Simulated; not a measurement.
# RuW: from a guess to a relaxed structure, part 2 of 3

Aim: relax a trial structure of RuW and see where it ends.

DFT PBE, scalar-relativistic, plane waves, PAW. Earlier steps stand in the parts before.

### 4 Coarse relaxation, continued

The end of the coarse run is made exact in the group found at a tolerance of 0.06 Å and reduced to its primitive cell.

input.yaml reads:

```yaml
crystal:
  lattice:
    - [4.9671199716, 0.0, 0.0]
    - [-2.4835599858, 4.301652079, 0.0]
    - [0.0, 0.0, 7.255316626]
  atoms:
    - { symbol: Ru, position: [0.5, 0.0, 0.0] }
    - { symbol: Ru, position: [0.0, 0.5, 0.0] }
    - { symbol: Ru, position: [0.5, 0.5, 0.0] }
    - { symbol: W, position: [0.0, 0.0, 0.1690722675] }
    - { symbol: W, position: [0.0, 0.0, 0.8309277325] }
    - { symbol: W, position: [0.0, 0.0, 0.5] }
basis:
  ecutwfc: 420
kpoints:
  mp_grid: { grid: [6, 6, 4] }
hamiltonian:
  xc: pbe
scf:
  occupations: { method: gaussian, width: 0.1 }
  lower_state_search: "off"
output:
  forces: true
  stress: true
  eigenvalues: true
relax:
  adjacent_minimum: "off"
  f_tol: 0.04
  max_steps: 70
  cell: { stress_tol: 0.4 }
```

Launch:

```bash
> dft run input.yaml --threads 1 --pin off --max-ram 2560MiB --backend cpu --events-out ev --progress --plain --runs-dir out
```

Output:

```text
Warning: RAYON_NUM_THREADS=1 ignored (pool sized by the plan → 1); use --threads N
Engine: dft, x86_64-unknown-linux-gnu
Pseudopotentials: kind: paw
Pseudopotential: Ru, paw, valence charge 16, recommended cutoff 420 eV (normal), Ru.paw
Pseudopotential: W, paw, valence charge 14, recommended cutoff 420 eV (normal), W.paw
Functional definition: PBE
  parameter kappa = 0.804
  parameter beta = 0.06672455060314922
  exchange = pbe_x(kappa = kappa, mu = beta*pi^2/3)
  correlation = pbe_c(beta = beta)
Crystal: 6 atoms, lattice volume = 155.023 Å³
Basis set: ecut = 420 eV, 3043 PW (Γ), exchange–correlation on 72×72×100 points (8 copies of the dense FFT grid, shifted against one another)
Bands: 54, of which v1, the nominal top of the filled ones, is band 45 counted from 1 (44 counted from 0)
Symmetry: 24 space group operations
Space group: P6/mmm (ITA 191), of the structure as read, at distance tolerance 5.4e-5 Å
k-points: 21 of 144
Non-local potential: Ru, projectors of the file, l = 0: 3, l = 1: 2, l = 2: 2, l = 3: 1
Non-local potential: W, projectors of the file, l = 0: 3, l = 1: 2, l = 2: 2, l = 3: 1
PAW form: soft (Blöchl's): semilocal exchange-correlation on the pseudo side does not see the compensation charge
PAW one-centre angular grid: Ru, 590 points (default); XC on 64 Gauss nodes
PAW one-centre angular grid: W, 590 points (default); XC on 64 Gauss nodes
Initial density: superposition of atomic densities (neutral atoms: chi_scale 0, normalization atom), corrected by the library's trained network
Initial wavefunctions: pseudopotential atomic-orbital guess
Functional: x = pbe(κ = 0.804, μ = 0.2195149727645171), c = pbe(β = 0.06672455060314922)
SCF iter   1: F=—  HF=-48777.233028 eV  |F-HF|=—  |Δ(HF+E_count)|=         —  Δρ=3.50e-2  dr2=7.83e0  ethr=1.77e-3  ⟨swp⟩=6.3  Hψ=4448  notcnv=0
preconditioner: auto → LDOS  [metal: Δε(μ)=0.008 eV  Ē_g=3.665 eV  σ=0.100 eV  W_gap=0.05  n_scr=34 (ndim 8)  ℏωp=19.3 eV  f_vac=0.174  D(μ)=7.05/eV (n_scr^D=54)  β→1.0]
SCF iter   2: F=—  HF=-48777.236101 eV  |F-HF|=—  |Δ(HF+E_count)|=   3.07e-3  Δρ=4.26e-2  dr2=1.13e1  ethr=1.77e-3  ⟨swp⟩=2.2  Hψ=1802  notcnv=0  defer=41
SCF iter   3: F=—  HF=-48776.922220 eV  |F-HF|=—  |Δ(HF+E_count)|=   3.14e-1  Δρ=7.55e-3  dr2=3.52e-1  ethr=1.77e-3  ⟨swp⟩=2.0  Hψ=1482  notcnv=0  defer=39
SCF iter   4: F=—  HF=-48776.917226 eV  |F-HF|=—  |Δ(HF+E_count)|=   4.99e-3  Δρ=2.11e-3  dr2=2.34e-2  ethr=3.91e-4  ⟨swp⟩=1.3  Hψ=1318  notcnv=0  defer=30
SCF iter   5: F=—  HF=-48776.917597 eV  |F-HF|=—  |Δ(HF+E_count)|=   3.70e-4  Δρ=3.09e-4  dr2=1.89e-4  ethr=2.60e-5  ⟨swp⟩=1.8  Hψ=1227  notcnv=0  defer=30
SCF iter   6: F=—  HF=-48776.917723 eV  |F-HF|=—  |Δ(HF+E_count)|=   1.27e-4  Δρ=1.46e-4  dr2=3.33e-5  ethr=2.11e-7  ⟨swp⟩=2.9  Hψ=2106  notcnv=0  defer=30
SCF iter   7: F=—  HF=-48776.917791 eV  |F-HF|=—  |Δ(HF+E_count)|=   6.73e-5  Δρ=6.95e-5  dr2=1.88e-5  ethr=3.70e-8  ⟨swp⟩=2.1  Hψ=1656  notcnv=0  defer=30
SCF iter   8: F=—  HF=-48776.917794 eV  |F-HF|=—  |Δ(HF+E_count)|=   3.06e-6  Δρ=4.99e-5  dr2=9.54e-6  ethr=2.09e-8  ⟨swp⟩=2.0  Hψ=1277  notcnv=0  defer=30
SCF iter   9: F=—  HF=-48776.917794 eV  |F-HF|=—  |Δ(HF+E_count)|=   2.31e-7  Δρ=1.81e-5  dr2=1.18e-6  ethr=1.06e-8  ⟨swp⟩=1.8  Hψ=1139  notcnv=0  defer=30
SCF iter  10: F=-48776.917793 eV  HF=-48776.917794 eV  |F-HF|=5.06e-8  |Δ(HF+E_count)|=   1.06e-8  Δρ=3.77e-6  dr2=6.22e-8  ethr=1.11e-10  ⟨swp⟩=9.9  Hψ=5296  notcnv=0
SCF 1 converged in 10 iterations: F = -48776.917793 eV  dr2 = 6.22e-8
relax step   1: F+E_penalty+E_count = -48776.91779349 eV  Δ(F+E_penalty+E_count) = +0.000e0 eV  max|allowed force component| = 8.065e-1 eV/Å  Δτ_max = 0.0000 Å  P = +0.281 GPa  Ω = 155.023 Å³  (10 SCF iters, dr2 threshold 1.00e-7 eV, accepted)
Crystal: 6 atoms, lattice volume = 155.266 Å³
Basis set: ecut = 420 eV, 3019 PW (Γ), exchange–correlation on 72×72×100 points (8 copies of the dense FFT grid, shifted against one another)
Initial density: handed on by an earlier stage of this run
Initial wavefunctions: those handed on with the density
iter 1 solved again at ethr=5.39e-4 eV; its pass at ethr=3.10e-3 eV (dr2=4.85e-1 eV) is discarded
SCF iter   1: F=—  HF=-48776.963625 eV  |F-HF|=—  |Δ(HF+E_count)|=         —  Δρ=8.31e-3  dr2=4.57e-1  ethr=5.39e-4  ⟨swp⟩=1.0  Hψ=4905  notcnv=0
preconditioner: auto → LDOS  [metal: Δε(μ)=0.012 eV  Ē_g=3.524 eV  σ=0.100 eV  W_gap=0.07  n_scr=34 (ndim 8)  ℏωp=19.3 eV  f_vac=0.167  D(μ)=9.69/eV (n_scr^D=96)  β→1.0]
SCF iter   2: F=—  HF=-48776.949408 eV  |F-HF|=—  |Δ(HF+E_count)|=   1.42e-2  Δρ=4.00e-3  dr2=5.75e-2  ethr=5.08e-4  ⟨swp⟩=2.0  Hψ=1470  notcnv=0
SCF iter   3: F=—  HF=-48776.945018 eV  |F-HF|=—  |Δ(HF+E_count)|=   4.39e-3  Δρ=1.64e-3  dr2=1.77e-2  ethr=6.39e-5  ⟨swp⟩=2.0  Hψ=1560  notcnv=0
SCF iter   4: F=—  HF=-48776.944175 eV  |F-HF|=—  |Δ(HF+E_count)|=   8.43e-4  Δρ=4.36e-4  dr2=1.05e-3  ethr=1.97e-5  ⟨swp⟩=1.9  Hψ=1288  notcnv=0
SCF iter   5: F=—  HF=-48776.944114 eV  |F-HF|=—  |Δ(HF+E_count)|=   6.08e-5  Δρ=1.34e-4  dr2=9.43e-5  ethr=1.16e-6  ⟨swp⟩=2.0  Hψ=1444  notcnv=0
SCF iter   6: F=—  HF=-48776.944145 eV  |F-HF|=—  |Δ(HF+E_count)|=   3.08e-5  Δρ=3.49e-5  dr2=4.58e-6  ethr=1.05e-7  ⟨swp⟩=2.0  Hψ=1549  notcnv=0
SCF iter   7: F=-48776.944144 eV  HF=-48776.944145 eV  |F-HF|=1.42e-7  |Δ(HF+E_count)|=   1.23e-8  Δρ=7.20e-6  dr2=2.27e-7  ethr=6.67e-10  ⟨swp⟩=8.3  Hψ=5239  notcnv=0
SCF 2 converged in 7 iterations: F = -48776.944144 eV  dr2 = 2.27e-7
relax step   2: F+E_penalty+E_count = -48776.94414448 eV  Δ(F+E_penalty+E_count) = -2.635e-2 eV  max|allowed force component| = 2.008e-1 eV/Å  Δτ_max = 0.0325 Å  P = -0.567 GPa  Ω = 155.266 Å³  energy of the carried Pulay correction = -6.503e-5 eV  (7 SCF iters, dr2 threshold 6.00e-7 eV, accepted)
Crystal: 6 atoms, lattice volume = 154.338 Å³
Basis set: ecut = 420 eV, 3007 PW (Γ), exchange–correlation on 72×72×100 points (8 copies of the dense FFT grid, shifted against one another)
iter 1 solved again at ethr=2.88e-5 eV; its pass at ethr=3.10e-3 eV (dr2=2.59e-2 eV) is discarded
SCF iter   1: F=—  HF=-48776.947679 eV  |F-HF|=—  |Δ(HF+E_count)|=         —  Δρ=1.95e-3  dr2=2.62e-2  ethr=2.88e-5  ⟨swp⟩=1.0  Hψ=3884  notcnv=0
preconditioner: auto → LDOS  [metal: Δε(μ)=0.011 eV  Ē_g=3.570 eV  σ=0.100 eV  W_gap=0.06  n_scr=34 (ndim 8)  ℏωp=19.4 eV  f_vac=0.167  D(μ)=9.88/eV (n_scr^D=96)  β→1.0]
SCF iter   2: F=—  HF=-48776.946639 eV  |F-HF|=—  |Δ(HF+E_count)|=   1.04e-3  Δρ=8.99e-4  dr2=2.90e-3  ethr=2.88e-5  ⟨swp⟩=2.0  Hψ=1405  notcnv=0
SCF iter   3: F=—  HF=-48776.946402 eV  |F-HF|=—  |Δ(HF+E_count)|=   2.37e-4  Δρ=3.40e-4  dr2=7.84e-4  ethr=3.22e-6  ⟨swp⟩=2.0  Hψ=1556  notcnv=0
SCF iter   4: F=—  HF=-48776.946362 eV  |F-HF|=—  |Δ(HF+E_count)|=   3.94e-5  Δρ=8.52e-5  dr2=4.19e-5  ethr=8.72e-7  ⟨swp⟩=1.7  Hψ=1191  notcnv=0
SCF iter   5: F=—  HF=-48776.946403 eV  |F-HF|=—  |Δ(HF+E_count)|=   4.05e-5  Δρ=1.94e-5  dr2=2.10e-6  ethr=4.66e-8  ⟨swp⟩=2.0  Hψ=1993  notcnv=0
SCF iter   6: F=-48776.946403 eV  HF=-48776.946403 eV  |F-HF|=2.55e-8  |Δ(HF+E_count)|=   1.07e-7  Δρ=4.62e-6  dr2=4.26e-8  ethr=6.67e-10  ⟨swp⟩=6.6  Hψ=4392  notcnv=0
SCF 3 converged in 6 iterations: F = -48776.946403 eV  dr2 = 4.26e-8
relax step   3: F+E_penalty+E_count = -48776.94640292 eV  Δ(F+E_penalty+E_count) = -2.258e-3 eV  max|allowed force component| = 2.075e-2 eV/Å  Δτ_max = 0.0055 Å  P = +0.303 GPa  Ω = 154.338 Å³  energy of the carried Pulay correction = +1.841e-4 eV  (6 SCF iters, dr2 threshold 6.00e-7 eV, accepted)
Crystal: 6 atoms, lattice volume = 154.696 Å³
iter 1 solved again at ethr=1.96e-7 eV; its pass at ethr=3.10e-3 eV (dr2=1.76e-4 eV) is discarded
SCF iter   1: F=—  HF=-48776.946827 eV  |F-HF|=—  |Δ(HF+E_count)|=         —  Δρ=2.27e-4  dr2=1.64e-4  ethr=1.96e-7  ⟨swp⟩=3.0  Hψ=5415  notcnv=0
preconditioner: auto → LDOS  [metal: Δε(μ)=0.020 eV  Ē_g=3.551 eV  σ=0.100 eV  W_gap=0.11  n_scr=34 (ndim 8)  ℏωp=19.3 eV  f_vac=0.168  D(μ)=9.82/eV (n_scr^D=96)  β→1.0]
SCF iter   2: F=—  HF=-48776.946864 eV  |F-HF|=—  |Δ(HF+E_count)|=   3.69e-5  Δρ=1.48e-4  dr2=5.79e-5  ethr=1.82e-7  ⟨swp⟩=2.0  Hψ=1574  notcnv=0
SCF iter   3: F=—  HF=-48776.946857 eV  |F-HF|=—  |Δ(HF+E_count)|=   6.67e-6  Δρ=3.88e-5  dr2=4.32e-6  ethr=6.43e-8  ⟨swp⟩=2.0  Hψ=1529  notcnv=0
SCF iter   4: F=-48776.946857 eV  HF=-48776.946857 eV  |F-HF|=1.08e-7  |Δ(HF+E_count)|=   1.68e-7  Δρ=9.79e-6  dr2=1.98e-7  ethr=5.25e-10  ⟨swp⟩=4.7  Hψ=4981  notcnv=0
SCF 4 converged in 4 iterations: F = -48776.946857 eV  dr2 = 1.98e-7
relax step   4: F+E_penalty+E_count = -48776.94685698 eV  Δ(F+E_penalty+E_count) = -4.541e-4 eV  max|allowed force component| = 6.179e-4 eV/Å  Δτ_max = 0.0005 Å  P = +0.003 GPa  Ω = 154.696 Å³  energy of the carried Pulay correction = +8.777e-5 eV  (4 SCF iters, dr2 threshold 4.72e-7 eV, accepted)
Initial wavefunctions: pseudopotential atomic-orbital guess (no wavefunctions were taken with the density)
iter 1 solved again at ethr=5.12e-7 eV; its pass at ethr=3.10e-3 eV (dr2=4.61e-4 eV) is discarded
SCF iter   1: F=—  HF=-48776.946533 eV  |F-HF|=—  |Δ(HF+E_count)|=         —  Δρ=5.75e-5  dr2=4.19e-7  ethr=5.12e-7  ⟨swp⟩=3.9  Hψ=7343  notcnv=0
eigensolver tolerance schedule: the retry pair's looser diagonalisation over-reported the residual by 1098.43 of it (diagonalisation noise at 0.22 of the residual, at the tolerance the schedule requests for it); recorded, not acted on — ethr = c·dr2/N_el stays at c = 1.0e-1
preconditioner: auto → LDOS  [metal: Δε(μ)=0.013 eV  Ē_g=3.556 eV  σ=0.100 eV  W_gap=0.07  n_scr=34 (ndim 8)  ℏωp=19.3 eV  f_vac=0.168  D(μ)=9.82/eV (n_scr^D=96)  β→1.0]
SCF iter   2: F=—  HF=-48776.946695 eV  |F-HF|=—  |Δ(HF+E_count)|=   1.61e-4  Δρ=1.36e-5  dr2=3.65e-7  ethr=4.66e-10  ⟨swp⟩=3.2  Hψ=2617  notcnv=0
SCF iter   3: F=—  HF=-48776.946694 eV  |F-HF|=—  |Δ(HF+E_count)|=   4.22e-7  Δρ=4.27e-6  dr2=2.34e-8  ethr=4.05e-10  ⟨swp⟩=2.0  Hψ=1535  notcnv=0
SCF iter   4: F=-48776.946695 eV  HF=-48776.946695 eV  |F-HF|=3.91e-9  |Δ(HF+E_count)|=   3.65e-7  Δρ=1.14e-6  dr2=3.13e-9  ethr=4.27e-12  ⟨swp⟩=5.0  Hψ=5025  notcnv=0
SCF 5 converged in 4 iterations: F = -48776.946695 eV  dr2 = 3.13e-9
relax step   5: F+E_penalty+E_count = -48776.94669460 eV  Δ(F+E_penalty+E_count) = +1.624e-4 eV  max|allowed force component| = 8.971e-4 eV/Å  Δτ_max = 0.0000 Å  P = +0.004 GPa  Ω = 154.696 Å³  stress off target by 2.16e-2 GPa  SCF on the basis re-selected at this cell (its energy is not comparable with the rows above)  (4 SCF iters)
basis re-selected at this cell: Δ(F+E_penalty+E_count) = +1.624e-4 eV, ΔP = +0.001 GPa vs the last step (what re-selecting the basis moved, of the pressure what is left beyond the Pulay correction that the steps carried, after the strain that the cell walked since its last selection, with what the two solves' SCF thresholds leave and, on support functions, any second-order correction that the steps lacked; it is no measure of the basis error at this ecutwfc). This SCF's stress stands 2.16e-2 GPa from its target on what of the cell is left free (relax.cell.stress_tol is 4.00e-1 GPa) and its largest allowed force component is 8.97e-4 eV/Å (relax.f_tol is 4.00e-2 eV/Å): within both
SCF converged after 4 iterations
Free energy (F): -48776.946695 eV
Harris-Foulkes:  -48776.946695 eV  (|F-HF|=3.91e-9)
Internal energy: -48776.897588 eV  (E = F + TS)
E sigma→0 (E₀):  -48776.922142 eV
Entropy (-TS):   -0.049106 eV (-8.184 meV/atom)
Fermi energy:    11.113961 eV
--- Per-component energies (eV) ---
  E_band       = -1454.986716
  E_kinetic    = 2877.906113
  E_local      = -14428.600536  (includes V_loc(G=0)·N_el)
  E_nonlocal   = 1045.035351
  E_hartree    = 5754.699123
  E_xc         = -1358.428375
  E_vxc        = -1415.351067  (∫ρ·V_xc dr)
  E_paw        = -36072.574648  (= ΣΔE_a)
  E_vpaw       = -1043.376601  (= ΣTr[D̂ρ^β])
  E_aug_tail   = -0.000689  (compensation charges beyond the density's cutoff)
  E_ewald      = -6594.933928
  E_smearing   = -0.049106  (= −TS)
  E_closure    = 0.000000  (closes the sum)
  Σ components = -48776.946695   (vs F -48776.946695, Δ=0.00e0)
--- Forces (eV/Å), atoms counted from 1 ---
  atom   1  Ru     0.00000000     0.00000000     0.00000000
  atom   2  Ru    -0.00000000    -0.00000000     0.00000000
  atom   3  Ru    -0.00000000     0.00000000     0.00000000
  atom   4  W      0.00000000    -0.00000000     0.00089707
  atom   5  W     -0.00000000     0.00000000    -0.00089707
  atom   6  W      0.00000000     0.00000000     0.00000000
  max |Σ_I F_I| component: 2.89e-19 eV/Å
--- Stress (GPa, compression-positive) ---
        0.016485       0.000000       0.000000
        0.000000       0.016485       0.000000
        0.000000       0.000000      -0.021559
  P = ⅓ Tr σ = 0.0038 GPa (0.038 kbar)
--- Band table (eV; the first three rows and the last of 21) ---
  k-point 0: bands = ["-63.0801", "-62.9423", "-62.8512", "-61.8455", "-61.6146", "-61.6146", "-32.8265", "-32.1648", "-32.1648", "-31.6237", "-31.4216", "-31.4216", "-31.3175", "-31.2460", "-31.2460", "-27.9355", "-27.8393", "-27.3676", "-27.3676", "-27.1439", "-27.1439", "-27.1243", "-27.1243", "-25.9772", "3.9444", "4.8079", "5.8133", "5.8133", "6.7612", "7.0864", "7.7742", "7.8858", "7.8858", "8.7506", "8.7506", "8.8703", "9.2809", "9.2809", "9.3075", "9.3075", "10.2959", "10.7326", "10.7326", "10.9859", "10.9859", "11.1490", "11.3463", "11.3463", "11.8998", "11.8998", "13.2432", "13.9917", "14.1802", "14.1802"]
  k-point 1: bands = ["-63.0652", "-62.9730", "-62.8353", "-61.8456", "-61.6146", "-61.6146", "-32.8266", "-32.1648", "-32.1648", "-31.6237", "-31.4216", "-31.4216", "-31.3175", "-31.2460", "-31.2460", "-28.2789", "-27.3582", "-27.3582", "-27.3444", "-27.1882", "-27.1882", "-27.0894", "-27.0894", "-26.1346", "4.1307", "4.8140", "5.8150", "5.8150", "6.7607", "7.3041", "7.6344", "7.8873", "7.8873", "8.2234", "8.2234", "8.7356", "9.3483", "9.3483", "10.2249", "10.2249", "10.5976", "10.5976", "10.7393", "10.8073", "10.8073", "11.1489", "11.3298", "11.6727", "11.6727", "11.8953", "11.8953", "13.3554", "13.3554", "14.1250"]
  k-point 2: bands = ["-63.0269", "-63.0227", "-62.8238", "-61.8456", "-61.6146", "-61.6146", "-32.8266", "-32.1648", "-32.1648", "-31.6237", "-31.4216", "-31.4216", "-31.3175", "-31.2460", "-31.2460", "-28.4178", "-27.3466", "-27.3466", "-27.2160", "-27.2160", "-27.0732", "-27.0732", "-26.9530", "-26.3929", "4.3300", "4.8241", "5.8167", "5.8167", "6.7602", "7.4219", "7.6558", "7.8981", "7.8981", "7.9653", "7.9653", "8.8870", "9.3970", "9.3970", "9.9196", "10.4190", "10.4190", "10.7886", "10.7886", "11.1340", "11.1489", "11.4940", "11.4940", "11.7130", "11.7130", "11.8798", "11.8798", "12.1523", "12.1523", "14.0651"]
  k-point 20: bands = ["-63.0269", "-63.0210", "-62.8238", "-61.7325", "-61.7325", "-61.6142", "-32.2313", "-32.2313", "-31.9379", "-31.5685", "-31.5685", "-31.5289", "-31.5289", "-31.4802", "-31.4219", "-28.4007", "-27.3443", "-27.3443", "-27.2440", "-27.2440", "-27.0652", "-27.0652", "-26.9548", "-26.3865", "6.0188", "6.0188", "6.5900", "6.8632", "7.2446", "7.5169", "7.5169", "7.6215", "7.6215", "8.2500", "8.8144", "8.8144", "9.2440", "9.2440", "9.2720", "9.3949", "9.3949", "10.2291", "10.2291", "10.6969", "10.8474", "10.8474", "10.9889", "11.2125", "11.5203", "11.5203", "12.2807", "12.5271", "12.5271", "12.9529"]
--- Relaxed structure (4 steps of the walk, 4 accepted, 1 SCFs on fresh bases) ---
  F+E_penalty+E_count = -48776.94669460 eV   max|allowed force component| = 8.971e-4 eV/Å   (the final SCF, on the basis selected at the relaxed cell)
  cell:  # Å, volume = 154.6961 Å³
    - [4.943597002451167, 0.0, 0.0]
    - [-2.4717985012255834, 4.281280590195312, 0.0]
    - [0.0, 0.0, 7.30907647804865]
  atoms:
    - { symbol: Ru, position: [0.5, -2.4873259402642494e-36, 0.0] }
    - { symbol: Ru, position: [5.551115123125783e-17, 0.5000000000000001, 0.0] }
    - { symbol: Ru, position: [0.5, 0.5000000000000001, 0.0] }
    - { symbol: W, position: [3.025847803204461e-36, 4.974651880528496e-36, 0.17272008631465385] }
    - { symbol: W, position: [3.1374185888110167e-35, 4.2284540984492224e-35, 0.8272799136853461] }
    - { symbol: W, position: [1.9681361424165956e-35, 1.2436629701321242e-35, 0.5] }
```

Run time: 26 s. Hardware: 1 thread of Intel Xeon 6975P-C (Granite Rapids), shared host; peak memory 0.52 GiB.

Step by step:

```csv
step,E - E(step 1) (eV/cell),largest force component (eV/Å),pressure (GPa),volume (Å³)
1,0.0000,0.8065,0.28,155.02
2,-0.0264,0.2008,-0.57,155.27
3,-0.0286,0.0207,0.30,154.34
4,-0.0291,0.0006,0.00,154.70
5,-0.0289,0.0009,0.00,154.70
```

Step 1 is the start. Step 5 repeats the geometry before it on a plane-wave basis chosen anew for that cell, so its energy need not be comparable with the rows above.

|  | before | after | change |
| --- | --- | --- | --- |
| a (Å) | 4.967 | 4.944 | -0.5 % |
| b (Å) | 4.967 | 4.944 | -0.5 % |
| c (Å) | 7.255 | 7.309 | +0.7 % |
| volume (Å³/atom) | 25.84 | 25.78 | -0.2 % |
| shortest distance (Å) | 2.401 | 2.392 | -0.4 % |
| space group (0.01 Å) | P6/mmm | P6/mmm | same |

Forces and stress were held to the start's 24 operations: a distortion of lower symmetry was not tested.

### 5 Spin check on a coarse mesh

input.yaml reads:

```yaml
crystal:
  lattice:
    - [4.9435970025, 0.0, 0.0]
    - [-2.4717985012, 4.2812805902, 0.0]
    - [0.0, 0.0, 7.309076478]
  atoms:
    - { symbol: Ru, position: [0.5, 0.0, 0.0], spin: 1.0 }
    - { symbol: Ru, position: [0.0, 0.5, 0.0], spin: 1.0 }
    - { symbol: Ru, position: [0.5, 0.5, 0.0], spin: 1.0 }
    - { symbol: W, position: [0.0, 0.0, 0.1727200863] }
    - { symbol: W, position: [0.0, 0.0, 0.8272799137] }
    - { symbol: W, position: [0.0, 0.0, 0.5] }
basis:
  ecutwfc: 420
kpoints:
  mp_grid: { grid: [6, 6, 4] }
hamiltonian:
  xc: pbe
scf:
  occupations: { method: gaussian, width: 0.1 }
  lower_state_search: "off"
output:
  forces: true
  stress: true
  eigenvalues: true
  populations: true
magnetization:
  spin_polarized: true
```

Launch:

```bash
> dft run input.yaml --threads 1 --pin off --max-ram 2560MiB --backend cpu --events-out ev --progress --plain --runs-dir out
```

Output, cut to the lines that bear on the results:

```text
[...]
SCF converged after 30 iterations
Magnetization: 1.9859 μB (45.9930 up, 44.0070 down)
Absolute magnetization: 3.0012 μB (∫|ρ↑−ρ↓|, with the PAW one-centre terms)
Spin contamination: 0.3938 ħ² per cell (⟨S²⟩ above its minimum at these occupations)
[...]
        0.000000       0.000000       1.293213
  P = ⅓ Tr σ = 1.2150 GPa (12.150 kbar)
--- Band table (eV; the first three rows and the last of 42) ---
[...]
--- Löwdin populations: 6 sites ---
  site symbol       q [e]    m [muB]
     0     Ru     16.0444     0.1079
     1     Ru     16.0444     0.1079
     2     Ru     16.0444     0.1079
     3      W     13.7013    -0.2794
     4      W     13.7013    -0.2794
     5      W     14.0166     2.2138
  spilling = 0.004975 (of n_electrons = 90.000000)
```

Run time: 30 s. Hardware: 1 thread of Intel Xeon 6975P-C (Granite Rapids), shared host; peak memory 0.61 GiB.

Site by site:

| atom | moment in the atom's sphere (μB) | Löwdin electrons |
| --- | --- | --- |
| Ru1 | 0.09 | 16.04 |
| Ru2 | 0.09 | 16.04 |
| Ru3 | 0.09 | 16.04 |
| W4 | -0.17 | 13.70 |
| W5 | -0.17 | 13.70 |
| W6 | 1.10 | 14.02 |

The Löwdin counts miss 0.45 of the 90 electrons, which the atomic orbitals do not span, so they are no charges.

The same cell is solved with trial moments on Ru. The largest site moment that stays is 1.10 μB and the cell's total 1.99 μB. The workflow keeps spin only above 0.25 μB on a site, so spin is kept from here on.

(Continued in part 3 of 3.)
